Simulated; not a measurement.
# GaBiSe4: from a guess to a relaxed structure

Aim: relax a trial structure of GaBiSe4 and see where it ends.

Program: an electronic-structure code. Level of theory: DFT PBE, scalar-relativistic, plane waves, PAW. These are calculated values, not measurements.

## Step 1: Starting point

It takes space group Cmmm (No. 65, orthorhombic). Conventional cell: a = 6.088 Å, b = 7.291 Å, c = 6.098 Å, α = 90.00°, β = 90.00°, γ = 90.00°. Ga (site symmetry mmm) is surrounded by 10 Se at 2.88 to 3.14 Å. Bi (site symmetry mmm) has 10 Se at 2.88 to 3.14 Å as nearest neighbours. Se (site symmetry m2m) is surrounded by 1 Se at 1.53 Å.

Coordinates:

```cif
data_structure
_symmetry_space_group_name_H-M 'P 1'
_symmetry_Int_Tables_number 1
_cell_length_a 4.7491
_cell_length_b 4.7491
_cell_length_c 6.0983
_cell_angle_alpha 90.000
_cell_angle_beta 90.000
_cell_angle_gamma 100.274
_cell_volume 135.33
loop_
_atom_site_label
_atom_site_type_symbol
_atom_site_fract_x
_atom_site_fract_y
_atom_site_fract_z
_atom_site_occupancy
Ga1 Ga 0.50000 0.50000 0.50000 1
Bi1 Bi 0.00000 0.00000 0.00000 1
Se1 Se 0.60477 0.39523 0.00000 1
Se2 Se 0.10487 0.89513 0.50000 1
Se3 Se 0.89513 0.10487 0.50000 1
Se4 Se 0.39523 0.60477 0.00000 1
```

Recipe of the guess: species swapped into a database cell of DyYC4 (Cmmm, No. 65), with Bi on the Y sites, Ga on the Dy sites and Se on the C sites. Its size is a rough estimate.

## Step 2: Probe: one point on a coarse mesh

Input file input.yaml:

```yaml
crystal:
  lattice:
    - [3.04395492, -3.64531665, 0.0]
    - [3.04395492, 3.64531665, 0.0]
    - [0.0, 0.0, 6.0982608]
  atoms:
    - { symbol: Ga, position: [0.5, 0.5, 0.5] }
    - { symbol: Bi, position: [0.0, 0.0, 0.0] }
    - { symbol: Se, position: [0.604774, 0.395226, 0.0] }
    - { symbol: Se, position: [0.104872, 0.895128, 0.5] }
    - { symbol: Se, position: [0.895128, 0.104872, 0.5] }
    - { symbol: Se, position: [0.395226, 0.604774, 0.0] }
basis:
  ecutwfc: 420
kpoints:
  mp_grid: { grid: [4, 4, 4] }
hamiltonian:
  xc: pbe
scf:
  occupations: { method: gaussian, width: 0.1 }
  lower_state_search: "off"
output:
  forces: true
  stress: true
  eigenvalues: true
```

Command:

```console
dft run input.yaml --threads 1 --pin off --max-ram 2560MiB --backend cpu --events-out ev --progress --plain --runs-dir out
```

Standard output, shortened:

```text
Warning: RAYON_NUM_THREADS=1 ignored (pool sized by the plan → 1); use --threads N
[...]
Pseudopotentials: kind: paw
Pseudopotential: Ga, paw, valence charge 13, recommended cutoff 420 eV (normal), Ga.paw
Pseudopotential: Bi, paw, valence charge 15, recommended cutoff 420 eV (normal), Bi.paw
Pseudopotential: Se, paw, valence charge 16, recommended cutoff 420 eV (normal), Se.paw
Functional definition: PBE
[...]
Crystal: 6 atoms, lattice volume = 135.335 Å³
Basis set: ecut = 420 eV, 2623 PW (Γ), exchange–correlation on 64×64×90 points (8 copies of the dense FFT grid, shifted against one another)
Bands: 56, of which v1, the nominal top of the filled ones, is band 46 counted from 1 (45 counted from 0)
[...]
SCF converged after 9 iterations
Free energy (F): -38023.471370 eV
[...]
E sigma→0 (E₀):  -38023.457139 eV
Entropy (-TS):   -0.028462 eV (-4.744 meV/atom)
Fermi energy:    11.156961 eV
[...]
--- Forces (eV/Å), atoms counted from 1 ---
  atom   1  Ga    -0.00000000     0.00000000     0.00000000
  atom   2  Bi     0.00000000     0.00000000     0.00000000
  atom   3  Se     0.00000000   -61.97477351     0.00000000
  atom   4  Se     0.00000000   -62.40160449     0.00000000
  atom   5  Se     0.00000000    62.40160449     0.00000000
  atom   6  Se     0.00000000    61.97477351     0.00000000
[...]
--- Stress (GPa, compression-positive) ---
        9.170690       0.000000       0.000000
        0.000000     235.729741       0.000000
        0.000000       0.000000       9.057927
  P = ⅓ Tr σ = 84.6528 GPa (846.528 kbar)
--- Band table (eV; the first three rows and the last of 21) ---
[...]
```

Wall time 19 s (1 thread of AMD EPYC (Zen 3), shared host); peak memory 0.48 GiB.

The probe gives pressure 84.7 GPa, largest force 62.40 eV/Å, gap on this mesh none (metal). A guess like this is first relaxed loosely on the coarse mesh.

[end of part 1 of 3]
